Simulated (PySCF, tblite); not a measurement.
# C₆H₁₅BFP: geometry, infrared bands and NMR shifts, part 2 of 2

tblite 0.8.0 and PySCF 2.14.0. Atoms count from 0. The steps go on from the part before.

## Step 3: Vibrational analysis with GFN2-xTB

What the job is given:

```
{"job": {"kind": "ir", "xc": "GFN2-xTB", "basis": "xTB"}, "charge": 0, "multiplicity": 1}
C     -3.062246     0.084891     0.813574
C     -1.775345     0.178903    -0.008651
C     -2.098813     0.418266    -1.485475
C     -0.981995    -1.086708     0.127956
C      0.279220    -1.180213     0.520835
C      1.170674    -0.049404     0.895481
F      2.249640    -0.587854     1.673338
B      1.895104     0.716368    -0.385561
P      3.727002     0.185569    -0.113898
H     -3.682501    -0.734450     0.455765
H     -2.831596    -0.091601     1.861865
H     -3.633417     1.007756     0.735698
H     -1.180129     1.022253     0.351000
H     -2.664770     1.339315    -1.605607
H     -1.179213     0.498615    -2.059950
H     -2.687921    -0.404872    -1.884682
H     -1.515181    -1.986688    -0.149811
H      0.762977    -2.148234     0.549229
H      0.668171     0.635061     1.584327
H      1.567699     0.300749    -1.451142
H      1.861896     1.903989    -0.322262
H      4.393270     0.588237     1.021325
H      4.026808    -1.157524    -0.066880
H      4.678932     0.567341    -1.048919
```

Output:

```text
mode    cm-1     km/mol
  1      -8.2      2.07
  2      14.8      4.65
  3      36.4      0.99
  4     122.9      0.22
  5     166.8      3.58
  6     202.7      1.57
  7     213.3     39.67
  8     227.4      4.83
  9     284.5      1.43
 10     294.0      2.84
 11     311.3      3.61
 12     366.7      2.52
 13     370.5      1.61
 14     382.0      8.66
 15     431.7      0.60
 16     477.0      1.83
 17     529.9      1.01
 18     616.8      4.59
 19     645.8      5.76
 20     730.7      6.77
 21     756.3     12.98
 22     826.9     13.99
 23     877.6      3.89
 24     907.4     46.32
 25     920.0      1.97
 26     926.2     16.61
 27     945.3      2.10
 28     968.0     24.14
 29     983.2    293.70
 30     985.7      4.33
 31    1057.5     65.29
 32    1068.0      8.30
 33    1108.5     27.65
 34    1112.7     18.79
 35    1135.5      4.94
 36    1150.1     11.59
 37    1169.2      4.28
 38    1180.3      4.69
 39    1200.9     28.76
 40    1245.6      3.55
 41    1265.2      4.23
 42    1302.4      7.96
 43    1313.5      2.52
 44    1374.7      6.35
 45    1400.4      2.70
 46    1414.4      1.24
 47    1495.5      1.22
 48    1497.6      0.11
 49    1504.2      2.30
 50    1508.5      3.16
 51    1726.6      9.22
 52    2342.0    179.46
 53    2419.0    118.35
 54    2431.3    100.12
 55    2459.0    169.83
 56    2468.0     91.28
 57    2937.0     29.10
 58    2964.5     31.87
 59    3024.3      4.81
 60    3025.7      8.61
 61    3028.6     67.51
 62    3033.1     82.76
 63    3036.1     27.45
 64    3043.4     29.76
 65    3045.8     26.74
 66    3061.4     87.12
```

Which atoms move in the most intense modes:

```csv
cm⁻¹,km/mol,atoms
983,293.7,"H20 28 %, H19 26 %, B7 18 %"
2342,179.5,H23 95 %
2419,118.3,"H22 62 %, H21 34 %"
2431,100.1,"H21 61 %, H22 33 %"
2459,169.8,"H20 59 %, H19 29 %"
2468,91.3,"H19 63 %, H20 32 %"
3033,82.8,"H13 41 %, H15 23 %, H9 13 %, H11 11 %"
3061,87.1,"H17 49 %, H16 42 %"
```

## Step 4: Nuclear shieldings: PBE0/pcSseg-1

Settings changed since step 3:

```diff
@@ -1,2 +1,2 @@
-{"job": {"kind": "ir", "xc": "GFN2-xTB", "basis": "xTB"}, "charge": 0, "multiplicity": 1}
+{"job": {"kind": "nmr", "xc": "PBE0", "basis": "pcSseg-1"}, "charge": 0, "multiplicity": 1}
 C     -3.062246     0.084891     0.813574
```

Level: GIAO PBE0/pcSseg-1 NMR shielding, non-relativistic, gas phase.

Output:

```text
coarse grid: 19616 points
cycle   1  E = -702.8972872986  dE =  8.396e-01  |g| = 6.236e-01  |ddm| = 4.158e+00
cycle   2  E = -702.8821435700  dE =  1.514e-02  |g| = 7.303e-01  |ddm| = 1.369e+00
cycle   3  E = -702.9921249692  dE = -1.100e-01  |g| = 9.754e-02  |ddm| = 7.351e-01
cycle   4  E = -702.9936962149  dE = -1.571e-03  |g| = 4.120e-02  |ddm| = 1.228e-01
cycle   5  E = -702.9940685470  dE = -3.723e-04  |g| = 1.013e-02  |ddm| = 4.244e-02
cycle   6  E = -702.9940888076  dE = -2.026e-05  |g| = 4.270e-03  |ddm| = 1.313e-02
cycle   7  E = -702.9940929769  dE = -4.169e-06  |g| = 6.969e-04  |ddm| = 4.312e-03
final grid: 182568 points
cycle   8  E = -703.0553634001  dE = -6.683e-05  |g| = 9.851e-03  |ddm| = 4.278e-02
cycle   9  E = -703.0553520525  dE =  1.135e-05  |g| = 1.243e-02  |ddm| = 2.152e-02
cycle  10  E = -703.0553884157  dE = -3.636e-05  |g| = 1.572e-03  |ddm| = 1.211e-02
cycle  11  E = -703.0553888063  dE = -3.906e-07  |g| = 2.881e-04  |ddm| = 1.559e-03
cycle  12  E = -703.0553888195  dE = -1.322e-08  |g| = 7.384e-05  |ddm| = 3.068e-04
cycle  13  E = -703.0553888206  dE = -1.027e-09  |g| = 3.450e-05  |ddm| = 9.458e-05
cycle  14  E = -703.0553888208  dE = -2.756e-10  |g| = 1.021e-05  |ddm| = 3.735e-05
converged SCF energy = -703.0553888208

GIAO shielding tensors (ppm)
atom      isotropic    diamagn.    paramagn.     s11        s22        s33       span
  0 C      162.111     246.576     -84.465    147.598    152.524    186.210     38.612
  1 C      154.141     244.305     -90.163    145.695    154.937    161.792     16.096
  2 C      162.995     248.151     -85.156    149.019    154.227    185.739     36.719
  3 C       49.187     259.188    -210.000    -58.088     63.289    142.361    200.449
  4 C       44.076     255.163    -211.086    -62.444     61.509    133.164    195.608
  5 C       90.187     249.350    -159.163     45.997     68.671    155.891    109.894
  6 F      365.046     477.780    -112.734    322.794    364.711    407.634     84.840
  7 B      135.963     187.327     -51.364    112.853    136.716    158.319     45.467
  8 P      490.496     966.677    -476.182    461.164    477.187    533.136     71.972
  9 H       30.951      30.137       0.813     27.654     28.956     36.242      8.588
 10 H       30.580      29.871       0.709     25.992     28.853     36.896     10.904
 11 H       30.652      29.271       1.381     26.585     28.002     37.370     10.784
 12 H       29.660      34.589      -4.929     25.999     28.100     34.881      8.883
 13 H       30.696      30.550       0.146     26.997     27.857     37.234     10.237
 14 H       30.449      31.472      -1.023     25.244     29.975     36.128     10.884
 15 H       31.043      31.359      -0.316     27.960     28.869     36.301      8.340
 16 H       26.599      34.698      -8.100     24.901     25.423     29.472      4.572
 17 H       25.484      33.120      -7.636     23.204     24.401     28.847      5.644
 18 H       25.939      33.034      -7.095     22.759     24.533     30.524      7.765
 19 H       29.923      29.758       0.165     25.778     30.967     33.025      7.247
 20 H       29.337      29.920      -0.583     26.106     30.159     31.745      5.639
 21 H       27.907      28.539      -0.632     23.271     25.417     35.032     11.761
 22 H       27.822      29.400      -1.578     23.217     25.786     34.462     11.246
 23 H       28.328      27.004       1.323     24.137     24.515     36.331     12.195
```

Run time: 2.2 min. Hardware: 1 thread of Arm Neoverse N1, shared host; peak memory 1.1 GiB.

The references, computed at this level on geometries of the same kind, shield at (ppm): ¹H TMS 31.72, ¹³C TMS 186.9, ¹⁹F CFCl3 170.9, ³¹P H3PO4 318.4, ¹¹B BF3·OEt2 100.1. Their shielding less the atom's gives the shift. The references are single molecules in the gas phase, so shifts against H2O, NH3, PH3, H3PO4 or CFCl3 are not on the usual liquid scales and can be off by tens of ppm. Atoms listed in one row are averaged.

```csv
atoms,environment,σ (ppm),δ (ppm),δ scaled to CDCl3
C4,alkene CH,44.1,142.8,137.5
C3,alkene CH,49.2,137.7,132.5
C5,allylic sp3 CH bonded to B and F,90.2,96.7,92.5
C1,allylic sp3 CH,154.1,32.8,30.1
C0,methyl carbon,162.1,24.8,22.3
C2,methyl carbon,163.0,23.9,21.4
H17,hydrogen on an alkene CH,25.48,6.23,5.98
H18,hydrogen on an allylic sp3 CH bonded to B and F,25.94,5.78,5.55
H16,hydrogen on an alkene CH,26.60,5.12,4.93
"H21, H22, H23",hydrogen on a phosphorus bonded to B,28.02,3.70,–
H20,"hydrogen on a boron bonded to C, P",29.34,2.38,–
H12,hydrogen on an allylic sp3 CH,29.66,2.06,2.04
H19,"hydrogen on a boron bonded to C, P",29.92,1.79,–
"H9, H10, H11",hydrogen on a methyl carbon,30.73,0.99,1.04
"H13, H14, H15",hydrogen on a methyl carbon,30.73,0.99,1.04
F6,fluorine on an sp3 carbon,365.0,-194.1,–
B7,"boron bonded to C, P, 2 H",136.0,-35.9,–
P8,"phosphorus bonded to B, 3 H",490.5,-172.1,–
```


The run also stored atomic charges by several schemes (e):

```csv
atoms,Mulliken,IAO,Hirshfeld,ESP fit
C0,-0.20,-0.41,-0.12,-0.60
C1,-0.37,-0.10,-0.02,0.62
C2,-0.21,-0.41,-0.12,-0.61
C3,-0.10,-0.16,-0.05,-0.39
C4,-0.12,-0.16,-0.06,-0.29
C5,0.06,0.06,0.00,0.28
F6,-0.40,-0.37,-0.11,-0.31
B7,-0.21,-0.48,-0.10,-0.02
P8,0.14,0.62,0.30,0.28
```

Mayer bond orders: C0–C1 1.03, C1–C2 1.02, C1–C3 0.99, C3–C4 1.94, C4–C5 1.03, C5–F6 0.73, C5–B7 0.88, B7–P8 0.77.

The fields below are evaluated on a grid from the run's orbitals.

Frontier orbitals at PBE0/pcSseg-1, with the share of their density that lies nearest to each atom:

```csv
orbital,energy (eV),lies on
HOMO,-6.56,"C3, C4 about 29 % each; C5 7 %; B7 7 %"
LUMO,0.50,"C3, C4 about 15 % each; H22 13 %; P8 12 %"
```

ELF in a plane through or near 6 of the atoms.

Values, 10 rows by 14 columns:
```
0.00 0.00 0.00 0.00 0.00 0.00 0.00 0.00 0.00 0.00 0.00 0.00 0.00 0.00
0.00 0.00 0.00 0.00 0.00 0.00 0.00 0.00 0.00 0.00 0.00 0.00 0.00 0.00
0.00 0.00 0.00 0.00 0.26 0.52 0.01 0.15 0.02 0.21 0.08 0.00 0.00 0.00
0.00 0.00 0.05 0.01 0.82 0.76 0.33 0.41 0.17 0.66 0.45 0.21 0.00 0.00
0.00 0.01 0.55 0.73 0.11 0.47 0.31 0.12 0.63 0.82 0.86 0.53 0.00 0.00
0.00 0.01 0.30 0.40 0.90 0.42 0.60 0.03 0.42 0.67 0.24 0.05 0.00 0.00
0.00 0.06 0.99 0.93 0.66 0.32 0.59 0.01 0.34 0.68 0.19 0.00 0.00 0.00
0.00 0.01 0.97 0.61 0.05 0.49 0.44 0.07 0.71 0.99 0.94 0.01 0.00 0.00
0.00 0.00 0.00 0.00 0.00 0.02 0.01 0.01 0.09 0.40 0.25 0.00 0.00 0.00
0.00 0.00 0.00 0.00 0.00 0.00 0.00 0.00 0.00 0.00 0.00 0.00 0.00 0.00
```
The map spans 14.5 Å across and 9.2 Å up, centred on the molecule. Atoms in the plane (x, y in Å): C1 (1.8, -0.1), C5 (-1.2, 0.8), F6 (-2.3, 1.7), B7 (-1.9, -0.7), P8 (-3.7, -0.3), H13 (2.7, -2.0).

log10 of the density (e/Å³) in the same plane.

Values, 10 rows by 14 columns:
```
-4.0 -4.0 -4.0 -4.0 -4.0 -4.0 -4.0 -4.0 -4.0 -4.0 -4.0 -4.0 -4.0 -4.0
-4.0 -4.0 -4.0 -4.0 -3.2 -2.9 -3.4 -3.4 -3.6 -3.4 -3.5 -4.0 -4.0 -4.0
-4.0 -4.0 -3.7 -3.1 -1.1 -0.9 -1.9 -2.0 -2.3 -1.9 -2.1 -2.9 -4.0 -4.0
-4.0 -3.5 -2.2 -1.8  0.3  0.7 -0.5 -0.9 -1.3 -0.7 -0.6 -1.7 -3.4 -4.0
-4.0 -2.8 -1.1 -0.3 -0.7 -0.1  0.3 -0.7 -0.2  0.1  0.2 -1.1 -3.1 -4.0
-4.0 -2.5 -0.8  1.0 -0.1 -0.1 -0.5 -1.2  0.2  0.0 -0.8 -1.8 -3.4 -4.0
-4.0 -2.5 -0.5 -0.2 -0.5 -0.1 -0.8 -1.8 -0.5  0.0 -1.2 -2.6 -4.0 -4.0
-4.0 -2.9 -1.4 -1.3 -1.6 -1.0 -1.4 -1.8 -0.7  0.1 -1.0 -2.8 -4.0 -4.0
-4.0 -4.0 -3.1 -3.0 -2.9 -2.5 -2.7 -2.7 -1.9 -1.6 -2.1 -3.5 -4.0 -4.0
-4.0 -4.0 -4.0 -4.0 -4.0 -4.0 -4.0 -4.0 -3.6 -3.4 -3.8 -4.0 -4.0 -4.0
```
The map spans 14.5 Å across and 9.2 Å up, centred on the molecule. Atoms in the plane (x, y in Å): C1 (1.8, -0.1), C5 (-1.2, 0.8), F6 (-2.3, 1.7), B7 (-1.9, -0.7), P8 (-3.7, -0.3), H13 (2.7, -2.0).

On the surface of density 0.002 e/bohr³ the electrostatic potential runs from -1.06 V near F6 to 1.38 V near H23.

## Step 5: Results

The summary covers parts 1 to 2.

```
                                                              quantity                                                     value
                             strongest single infrared mode (GFN2-xTB)                                      983 cm⁻¹, 294 km/mol
                                          zero-point energy (GFN2-xTB)                                            121.6 kcal/mol
                                ¹³C shifts against TMS (PBE0/pcSseg-1)                  142.8, 137.7, 96.7, 32.8, 24.8, 23.9 ppm
¹H shifts against TMS (PBE0/pcSseg-1, means over atoms taken as alike)  6.23, 5.78, 5.12, 3.70, 2.38, 2.06, 1.79, 0.99, 0.99 ppm
                              ¹⁹F shifts against CFCl3 (PBE0/pcSseg-1)                                                -194.1 ppm
                           ¹¹B shifts against BF3·OEt2 (PBE0/pcSseg-1)                                                 -35.9 ppm
                              ³¹P shifts against H3PO4 (PBE0/pcSseg-1)                                                -172.1 ppm
                                 surface potential, least and greatest                                        -1.06 V and 1.38 V
```

In words: The optimisation took 263 steps and gained 2.181 eV; among the close pairs (by a distance rule), C1–C3 changed most, from 1.431 to 1.500 Å. The lowest mode is slightly imaginary (8i cm⁻¹), a soft motion within the noise of the Hessian, so the minimum is not strictly shown. GFN2-xTB is a fitted tight-binding method: band positions and strengths are rough. Its intensities can rank the bands wrongly.
